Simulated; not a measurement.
# B: what a guessed cell relaxes into

Aim: relax a trial structure of B and see where it ends, then test the end with a random kick.

Method: DFT PBE, scalar-relativistic, plane waves, PAW.

## Step 1: The structure to begin with

Symmetry: Pm-3m, No. 221, cubic system. The conventional cell has a = 2.972 Å, b = 2.972 Å, c = 2.972 Å, α = 90.00°, β = 90.00°, γ = 90.00°. B (site symmetry 4/mmm) has 8 B at 2.10 Å as nearest neighbours.

As a file:

```cif
data_structure
_symmetry_space_group_name_H-M 'P 1'
_symmetry_Int_Tables_number 1
_cell_length_a 2.9716
_cell_length_b 2.9716
_cell_length_c 2.9716
_cell_angle_alpha 90.000
_cell_angle_beta 90.000
_cell_angle_gamma 90.000
_cell_volume 26.24
loop_
_atom_site_label
_atom_site_type_symbol
_atom_site_fract_x
_atom_site_fract_y
_atom_site_fract_z
_atom_site_occupancy
B1 B 0.50000 0.00000 0.00000 1
B2 B 0.00000 0.50000 0.00000 1
B3 B 0.00000 0.00000 0.50000 1
```

The cell is invented: random cell by space group and Wyckoff sites (Pm-3m, No. 221). Its size is a rough estimate.

## Step 2: Probe: one point on a coarse mesh

input.yaml reads:

```yaml
crystal:
  lattice:
    - [2.97163327, 0.0, 0.0]
    - [0.0, 2.97163327, 0.0]
    - [0.0, 0.0, 2.97163327]
  atoms:
    - { symbol: B, position: [0.5, 0.0, 0.0] }
    - { symbol: B, position: [0.0, 0.5, 0.0] }
    - { symbol: B, position: [0.0, 0.0, 0.5] }
basis:
  ecutwfc: 420
kpoints:
  mp_grid: { grid: [6, 6, 6] }
hamiltonian:
  xc: pbe
scf:
  occupations: { method: gaussian, width: 0.1 }
  lower_state_search: "off"
output:
  forces: true
  stress: true
  eigenvalues: true
```

Started as:

```console
$ dft run input.yaml --threads 1 --pin off --max-ram 2560MiB --backend cpu --events-out ev --progress --plain --runs-dir out
```

Log, cut to the lines that bear on the results:

```text
[...]
SCF converged after 6 iterations
Free energy (F): -464.317633 eV
[...]
E sigma→0 (E₀):  -464.316851 eV
Entropy (-TS):   -0.001564 eV (-0.521 meV/atom)
Fermi energy:    7.321338 eV
[...]
--- Forces (eV/Å), atoms counted from 1 ---
  atom   1  B     -0.00000000     0.00000000     0.00000000
  atom   2  B      0.00000000     0.00000000     0.00000000
  atom   3  B     -0.00000000     0.00000000    -0.00000000
[...]
--- Stress (GPa, compression-positive) ---
      -41.185927       0.000000      -0.000000
        0.000000     -41.185927       0.000000
        0.000000       0.000000     -41.185927
  P = ⅓ Tr σ = -41.1859 GPa (-411.859 kbar)
--- Band table (eV; the first three rows and the last of 20) ---
  k-point 0: bands = ["-6.5004", "4.9046", "4.9046", "4.9046", "10.0582", "10.0582", "14.2514", "15.4196", "15.4196"]
[...]
```

Wall time 0.47 s (1 thread of Arm Neoverse V1, shared host); peak memory 0.23 GiB.

From the probe: pressure -41.2 GPa, largest force 0.00 eV/Å, gap on this mesh none (metal). A cheap, loose relaxation comes first.

## Step 3: Coarse relaxation

Changes to input.yaml since step 2:

```diff
@@ -22 +22,6 @@
   eigenvalues: true
+relax:
+  adjacent_minimum: "off"
+  f_tol: 0.04
+  max_steps: 70
+  cell: { stress_tol: 0.4 }
```

Started as:

```console
$ dft run input.yaml --threads 1 --pin off --max-ram 2560MiB --backend cpu --events-out ev --progress --plain --runs-dir out
```

Log:

```text
Warning: RAYON_NUM_THREADS=1 ignored (pool sized by the plan → 1); use --threads N
Engine: dft, aarch64-unknown-linux-gnu
Pseudopotentials: kind: paw
Pseudopotential: B, paw, valence charge 3, recommended cutoff 420 eV (normal), B.paw
Functional definition: PBE
  parameter kappa = 0.804
  parameter beta = 0.06672455060314922
  exchange = pbe_x(kappa = kappa, mu = beta*pi^2/3)
  correlation = pbe_c(beta = beta)
Crystal: 3 atoms, lattice volume = 26.241 Å³
Basis set: ecut = 420 eV, 485 PW (Γ), exchange–correlation on 40×40×40 points (8 copies of the dense FFT grid, shifted against one another)
Bands: 9, of which v1, the nominal top of the filled ones, is band 5 counted from 1 (4 counted from 0)
Symmetry: 48 space group operations
Space group: Pm-3m (ITA 221), of the structure as read, at distance tolerance 3.0e-5 Å
k-points: 20 of 216
Non-local potential: B, projectors of the file, l = 0: 2, l = 1: 2, l = 2: 1
PAW form: soft (Blöchl's): semilocal exchange-correlation on the pseudo side does not see the compensation charge
PAW one-centre angular grid: B, 110 points (default); XC on 64 Gauss nodes
Initial density: superposition of atomic densities (neutral atoms: chi_scale 0, normalization atom), corrected by the library's trained network
Initial wavefunctions: pseudopotential atomic-orbital guess
Functional: x = pbe(κ = 0.804, μ = 0.2195149727645171), c = pbe(β = 0.06672455060314922)
SCF iter   1: F=—  HF=-464.316771 eV  |F-HF|=—  |Δ(HF+E_count)|=         —  Δρ=3.40e-3  dr2=1.90e-3  ethr=1.77e-3  ⟨swp⟩=4.8  Hψ=1072  notcnv=0
preconditioner: auto → none  [insulator: Δε(μ)=0.260 eV  Ē_g=10.993 eV  σ=0.100 eV  W_gap=0.89  n_scr=6 (ndim 8)  ℏωp=21.7 eV  f_vac=0.000  D(μ)=0.32/eV (n_scr^D=0)  ε∞_Penn≈4.9]
SCF iter   2: F=—  HF=-464.317311 eV  |F-HF|=—  |Δ(HF+E_count)|=   5.40e-4  Δρ=1.71e-3  dr2=4.63e-4  ethr=2.11e-5  ⟨swp⟩=2.0  Hψ=403  notcnv=0
SCF iter   3: F=—  HF=-464.317636 eV  |F-HF|=—  |Δ(HF+E_count)|=   3.25e-4  Δρ=1.28e-4  dr2=4.78e-6  ethr=5.14e-6  ⟨swp⟩=2.3  Hψ=237  notcnv=0
SCF iter   4: F=—  HF=-464.317633 eV  |F-HF|=—  |Δ(HF+E_count)|=   2.89e-6  Δρ=4.13e-5  dr2=3.20e-7  ethr=5.32e-8  ⟨swp⟩=2.4  Hψ=261  notcnv=0
iter 5 did not close the SCF: its close was put off for the readings that it lacked (scf_convergence_deferred on its scf_iter line)
SCF iter   5: F=-464.317633 eV  HF=-464.317633 eV  |F-HF|=5.71e-9  |Δ(HF+E_count)|=   5.04e-7  Δρ=8.26e-6  dr2=1.91e-8  ethr=3.56e-9  ⟨swp⟩=2.2  Hψ=265  notcnv=0
SCF iter   6: F=-464.317633 eV  HF=-464.317633 eV  |F-HF|=6.93e-12  |Δ(HF+E_count)|=   3.50e-9  Δρ=1.15e-6  dr2=3.06e-10  ethr=2.12e-10  ⟨swp⟩=3.0  Hψ=688  notcnv=0
SCF 1 converged in 6 iterations: F = -464.317633 eV  dr2 = 3.06e-10
relax step   1: F+E_penalty+E_count = -464.31763324 eV  Δ(F+E_penalty+E_count) = +0.000e0 eV  max|allowed force component| = 5.588e-31 eV/Å  Δτ_max = 0.0000 Å  P = -41.186 GPa  Ω = 26.241 Å³  (6 SCF iters, dr2 threshold 1.00e-7 eV, accepted)
Crystal: 3 atoms, lattice volume = 22.588 Å³
Basis set: ecut = 420 eV, 461 PW (Γ), exchange–correlation on 40×40×40 points (8 copies of the dense FFT grid, shifted against one another)
Initial density: handed on by an earlier stage of this run
Initial wavefunctions: those handed on with the density
iter 1 solved again at ethr=3.67e-4 eV; its pass at ethr=3.10e-3 eV (dr2=3.30e-2 eV) is discarded
SCF iter   1: F=—  HF=-465.118808 eV  |F-HF|=—  |Δ(HF+E_count)|=         —  Δρ=1.07e-2  dr2=3.39e-2  ethr=3.67e-4  ⟨swp⟩=1.0  Hψ=1529  notcnv=0
preconditioner: auto → none  [metal: Δε(μ)=0.040 eV  Ē_g=12.373 eV  σ=0.100 eV  W_gap=0.22  n_scr=6 (ndim 8)  ℏωp=23.4 eV  f_vac=0.000  D(μ)=1.44/eV (n_scr^D=18)]
SCF iter   2: F=—  HF=-465.106913 eV  |F-HF|=—  |Δ(HF+E_count)|=   1.19e-2  Δρ=3.98e-3  dr2=3.71e-3  ethr=3.67e-4  ⟨swp⟩=2.3  Hψ=273  notcnv=0
SCF iter   3: F=—  HF=-465.105978 eV  |F-HF|=—  |Δ(HF+E_count)|=   9.35e-4  Δρ=6.52e-4  dr2=6.45e-5  ethr=4.12e-5  ⟨swp⟩=2.0  Hψ=272  notcnv=0
SCF iter   4: F=—  HF=-465.105990 eV  |F-HF|=—  |Δ(HF+E_count)|=   1.14e-5  Δρ=4.91e-5  dr2=2.88e-7  ethr=3.33e-9  ⟨swp⟩=4.7  Hψ=1108  notcnv=0
SCF iter   5: F=-465.105990 eV  HF=-465.105990 eV  |F-HF|=2.91e-9  |Δ(HF+E_count)|=   3.44e-7  Δρ=2.67e-6  dr2=1.32e-9  ethr=3.20e-9  ⟨swp⟩=2.4  Hψ=628  notcnv=0
SCF 2 converged in 5 iterations: F = -465.105990 eV  dr2 = 1.32e-9
relax step   2: F+E_penalty+E_count = -465.10599001 eV  Δ(F+E_penalty+E_count) = -7.884e-1 eV  max|allowed force component| = 1.917e-31 eV/Å  Δτ_max = 0.0000 Å  P = -25.460 GPa  Ω = 22.588 Å³  energy of the carried Pulay correction = +5.489e-3 eV  (5 SCF iters, dr2 threshold 3.00e-7 eV, accepted)
Crystal: 3 atoms, lattice volume = 19.290 Å³
Basis set: ecut = 420 eV, 389 PW (Γ), exchange–correlation on 40×40×40 points (8 copies of the dense FFT grid, shifted against one another)
iter 1 solved again at ethr=5.40e-4 eV; its pass at ethr=3.10e-3 eV (dr2=4.86e-2 eV) is discarded
SCF iter   1: F=—  HF=-465.375970 eV  |F-HF|=—  |Δ(HF+E_count)|=         —  Δρ=1.45e-2  dr2=4.99e-2  ethr=5.40e-4  ⟨swp⟩=1.0  Hψ=1550  notcnv=0
preconditioner: auto → none  [metal: Δε(μ)=0.099 eV  Ē_g=13.963 eV  σ=0.100 eV  W_gap=0.48  n_scr=6 (ndim 8)  ℏωp=25.4 eV  f_vac=0.000  D(μ)=1.13/eV (n_scr^D=6)]
SCF iter   2: F=—  HF=-465.357878 eV  |F-HF|=—  |Δ(HF+E_count)|=   1.81e-2  Δρ=5.38e-3  dr2=5.29e-3  ethr=5.40e-4  ⟨swp⟩=2.9  Hψ=333  notcnv=0
SCF iter   3: F=—  HF=-465.356497 eV  |F-HF|=—  |Δ(HF+E_count)|=   1.38e-3  Δρ=9.22e-4  dr2=9.87e-5  ethr=5.88e-5  ⟨swp⟩=2.0  Hψ=266  notcnv=0
SCF iter   4: F=—  HF=-465.356526 eV  |F-HF|=—  |Δ(HF+E_count)|=   2.89e-5  Δρ=5.82e-5  dr2=3.03e-7  ethr=1.10e-6  ⟨swp⟩=1.9  Hψ=230  notcnv=0
SCF iter   5: F=-465.356527 eV  HF=-465.356527 eV  |F-HF|=3.38e-9  |Δ(HF+E_count)|=   3.85e-7  Δρ=4.83e-6  dr2=3.40e-9  ethr=3.33e-9  ⟨swp⟩=5.3  Hψ=946  notcnv=0
SCF 3 converged in 5 iterations: F = -465.356527 eV  dr2 = 3.40e-9
relax step   3: F+E_penalty+E_count = -465.35652661 eV  Δ(F+E_penalty+E_count) = -2.505e-1 eV  max|allowed force component| = 2.438e-31 eV/Å  Δτ_max = 0.0000 Å  P = +5.867 GPa  Ω = 19.290 Å³  energy of the carried Pulay correction = +1.120e-2 eV  (5 SCF iters, dr2 threshold 3.00e-7 eV, accepted)
Crystal: 3 atoms, lattice volume = 19.832 Å³
iter 1 solved again at ethr=2.62e-5 eV; its pass at ethr=3.10e-3 eV (dr2=2.36e-3 eV) is discarded
SCF iter   1: F=—  HF=-465.364168 eV  |F-HF|=—  |Δ(HF+E_count)|=         —  Δρ=3.00e-3  dr2=2.29e-3  ethr=2.62e-5  ⟨swp⟩=1.0  Hψ=1353  notcnv=0
preconditioner: auto → none  [insulator: Δε(μ)=0.235 eV  Ē_g=13.678 eV  σ=0.100 eV  W_gap=0.86  n_scr=6 (ndim 8)  ℏωp=25.0 eV  f_vac=0.000  D(μ)=0.86/eV (n_scr^D=6)  ε∞_Penn≈4.3]
SCF iter   2: F=—  HF=-465.363420 eV  |F-HF|=—  |Δ(HF+E_count)|=   7.48e-4  Δρ=1.11e-3  dr2=2.49e-4  ethr=2.54e-5  ⟨swp⟩=2.0  Hψ=262  notcnv=0
SCF iter   3: F=—  HF=-465.363378 eV  |F-HF|=—  |Δ(HF+E_count)|=   4.13e-5  Δρ=1.90e-4  dr2=4.40e-6  ethr=2.77e-6  ⟨swp⟩=2.0  Hψ=268  notcnv=0
SCF iter   4: F=-465.363380 eV  HF=-465.363380 eV  |F-HF|=1.59e-8  |Δ(HF+E_count)|=   1.17e-6  Δρ=1.14e-5  dr2=1.42e-8  ethr=3.33e-9  ⟨swp⟩=6.0  Hψ=981  notcnv=0
SCF 4 converged in 4 iterations: F = -465.363380 eV  dr2 = 1.42e-8
relax step   4: F+E_penalty+E_count = -465.36337959 eV  Δ(F+E_penalty+E_count) = -6.853e-3 eV  max|allowed force component| = 1.424e-31 eV/Å  Δτ_max = 0.0000 Å  P = -1.092 GPa  Ω = 19.832 Å³  energy of the carried Pulay correction = +1.021e-2 eV  (4 SCF iters, dr2 threshold 3.00e-7 eV, accepted)
Crystal: 3 atoms, lattice volume = 19.743 Å³
iter 1 solved again at ethr=6.50e-7 eV; its pass at ethr=3.10e-3 eV (dr2=5.85e-5 eV) is discarded
SCF iter   1: F=—  HF=-465.363858 eV  |F-HF|=—  |Δ(HF+E_count)|=         —  Δρ=4.76e-4  dr2=5.67e-5  ethr=6.50e-7  ⟨swp⟩=1.0  Hψ=1286  notcnv=0
preconditioner: auto → none  [insulator: Δε(μ)=0.212 eV  Ē_g=13.724 eV  σ=0.100 eV  W_gap=0.82  n_scr=6 (ndim 8)  ℏωp=25.1 eV  f_vac=0.000  D(μ)=0.89/eV (n_scr^D=6)  ε∞_Penn≈4.3]
SCF iter   2: F=—  HF=-465.363848 eV  |F-HF|=—  |Δ(HF+E_count)|=   9.68e-6  Δρ=1.74e-4  dr2=6.07e-6  ethr=6.30e-7  ⟨swp⟩=2.0  Hψ=261  notcnv=0
SCF iter   3: F=-465.363847 eV  HF=-465.363847 eV  |F-HF|=1.41e-8  |Δ(HF+E_count)|=   1.48e-6  Δρ=2.95e-5  dr2=1.04e-7  ethr=3.33e-9  ⟨swp⟩=3.0  Hψ=692  notcnv=0
SCF 5 converged in 3 iterations: F = -465.363847 eV  dr2 = 1.04e-7
relax step   5: F+E_penalty+E_count = -465.36384682 eV  Δ(F+E_penalty+E_count) = -4.672e-4 eV  max|allowed force component| = 3.944e-31 eV/Å  Δτ_max = 0.0000 Å  P = -0.003 GPa  Ω = 19.743 Å³  energy of the carried Pulay correction = +1.037e-2 eV  (3 SCF iters, dr2 threshold 3.00e-7 eV, accepted)
Initial wavefunctions: pseudopotential atomic-orbital guess (no wavefunctions were taken with the density)
iter 1 solved again at ethr=9.76e-8 eV; its pass at ethr=3.10e-3 eV (dr2=8.78e-6 eV) is discarded
SCF iter   1: F=—  HF=-465.360553 eV  |F-HF|=—  |Δ(HF+E_count)|=         —  Δρ=3.89e-4  dr2=2.81e-6  ethr=9.76e-8  ⟨swp⟩=3.2  Hψ=1673  notcnv=0
preconditioner: auto → none  [insulator: Δε(μ)=0.214 eV  Ē_g=13.724 eV  σ=0.100 eV  W_gap=0.82  n_scr=6 (ndim 8)  ℏωp=25.1 eV  f_vac=0.000  D(μ)=0.89/eV (n_scr^D=6)  ε∞_Penn≈4.3]
SCF iter   2: F=—  HF=-465.360577 eV  |F-HF|=—  |Δ(HF+E_count)|=   2.45e-5  Δρ=1.97e-4  dr2=7.26e-7  ethr=3.12e-8  ⟨swp⟩=1.9  Hψ=237  notcnv=0
SCF iter   3: F=—  HF=-465.360581 eV  |F-HF|=—  |Δ(HF+E_count)|=   3.76e-6  Δρ=2.43e-6  dr2=4.96e-10  ethr=2.13e-11  ⟨swp⟩=4.0  Hψ=806  notcnv=0
SCF iter   4: F=-465.360581 eV  HF=-465.360581 eV  |F-HF|=1.20e-11  |Δ(HF+E_count)|=  2.82e-10  Δρ=3.93e-7  dr2=1.18e-11  ethr=5.51e-12  ⟨swp⟩=1.6  Hψ=568  notcnv=0
SCF 6 converged in 4 iterations: F = -465.360581 eV  dr2 = 1.18e-11
relax step   6: F+E_penalty+E_count = -465.36058095 eV  Δ(F+E_penalty+E_count) = +3.266e-3 eV  max|allowed force component| = 1.972e-30 eV/Å  Δτ_max = 0.0000 Å  P = -0.285 GPa  Ω = 19.743 Å³  stress off target by 2.85e-1 GPa  SCF on the basis re-selected at this cell (its energy is not comparable with the rows above)  (4 SCF iters)
basis re-selected at this cell: Δ(F+E_penalty+E_count) = +3.266e-3 eV, ΔP = -0.282 GPa vs the last step (what re-selecting the basis moved, of the pressure what is left beyond the Pulay correction that the steps carried, after the strain that the cell walked since its last selection, with what the two solves' SCF thresholds leave and, on support functions, any second-order correction that the steps lacked; it is no measure of the basis error at this ecutwfc). This SCF's stress stands 2.85e-1 GPa from its target on what of the cell is left free (relax.cell.stress_tol is 4.00e-1 GPa) and its largest allowed force component is 1.97e-30 eV/Å (relax.f_tol is 4.00e-2 eV/Å): within both
SCF converged after 4 iterations
Free energy (F): -465.360581 eV
Harris-Foulkes:  -465.360581 eV  (|F-HF|=1.20e-11)
Internal energy: -465.356147 eV  (E = F + TS)
E sigma→0 (E₀):  -465.358364 eV
Entropy (-TS):   -0.004434 eV (-1.478 meV/atom)
Fermi energy:    10.988062 eV
--- Per-component energies (eV) ---
  E_band       = 39.919133
  E_kinetic    = 144.662750
  E_local      = -33.160721  (includes V_loc(G=0)·N_el)
  E_nonlocal   = 35.199161
  E_hartree    = 7.841547
  E_xc         = -96.576032
  E_vxc        = -114.778719  (∫ρ·V_xc dr)
  E_paw        = -235.452217  (= ΣΔE_a)
  E_vpaw       = -7.686409  (= ΣTr[D̂ρ^β])
  E_aug_tail   = -0.000011  (compensation charges beyond the density's cutoff)
  E_ewald      = -287.870625
  E_smearing   = -0.004434  (= −TS)
  E_closure    = 0.000000  (closes the sum)
  Σ components = -465.360581   (vs F -465.360581, Δ=0.00e0)
--- Forces (eV/Å), atoms counted from 1 ---
  atom   1  B      0.00000000    -0.00000000     0.00000000
  atom   2  B      0.00000000    -0.00000000     0.00000000
  atom   3  B     -0.00000000     0.00000000    -0.00000000
  max |Σ_I F_I| component: 1.97e-30 eV/Å
--- Stress (GPa, compression-positive) ---
       -0.284591       0.000000       0.000000
        0.000000      -0.284591      -0.000000
        0.000000      -0.000000      -0.284591
  P = ⅓ Tr σ = -0.2846 GPa (-2.846 kbar)
--- Band table (eV; the first three rows and the last of 20) ---
  k-point 0: bands = ["-5.5702", "7.6021", "7.6021", "7.6021", "15.4414", "15.4414", "17.8158", "21.1510", "21.1510"]
  k-point 1: bands = ["-5.1318", "5.2822", "8.0765", "8.0765", "15.3958", "16.4513", "19.7947", "19.7947", "20.1996"]
  k-point 2: bands = ["-3.8460", "1.7471", "9.3866", "9.3866", "15.3013", "16.6355", "16.6355", "17.0597", "20.6394"]
  k-point 19: bands = ["1.6295", "5.8285", "5.8285", "5.8285", "8.6287", "8.6287", "8.6287", "16.1849", "28.3451"]
--- Relaxed structure (5 steps of the walk, 5 accepted, 1 SCFs on fresh bases) ---
  F+E_penalty+E_count = -465.36058095 eV   max|allowed force component| = 1.972e-30 eV/Å   (the final SCF, on the basis selected at the relaxed cell)
  cell:  # Å, volume = 19.7427 Å³
    - [2.7027274672219104, -1.8216087390662607e-33, -2.407412430484045e-34]
    - [-1.8216087390662607e-33, 2.7027274672219104, -7.7037197775489426e-34]
    - [-1.2679038800549302e-33, 0.0, 2.7027274672219104]
  atoms:
    - { symbol: B, position: [0.5000000000000001, -4.950800962380065e-36, 9.001456295237031e-37] }
    - { symbol: B, position: [-1.2602038813332004e-35, 0.5000000000000001, -1.800291259047481e-36] }
    - { symbol: B, position: [-2.880466014475944e-35, 2.475400481190253e-35, 0.5000000000000001] }
```

It took 2.5 s on 1 thread of Arm Neoverse V1, shared host; peak memory 0.25 GiB.

Relaxation path:

```csv
step,energy from step 1 (eV/cell),largest force component (eV/Å),pressure (GPa),volume (Å³)
1,0.0000,0.0000,-41.19,26.24
2,-0.7884,0.0000,-25.46,22.59
3,-1.0389,0.0000,5.87,19.29
4,-1.0457,0.0000,-1.09,19.83
5,-1.0462,0.0000,0.00,19.74
6,-1.0429,0.0000,-0.28,19.74
```

Step 1 is the start. Step 6 repeats the geometry before it on a plane-wave basis chosen anew for that cell, so its energy need not be comparable with the rows above.

|  | before | after | change |
| --- | --- | --- | --- |
| a (Å) | 2.972 | 2.703 | -9.0 % |
| b (Å) | 2.972 | 2.703 | -9.0 % |
| c (Å) | 2.972 | 2.703 | -9.0 % |
| volume (Å³/atom) | 8.75 | 6.58 | -24.8 % |
| shortest distance (Å) | 2.101 | 1.911 | -9.0 % |
| space group (0.01 Å) | Pm-3m | Pm-3m | same |

The run keeps the 48 symmetry operations of the start, so it could not have lowered the symmetry.

[end of part 1 of 4]
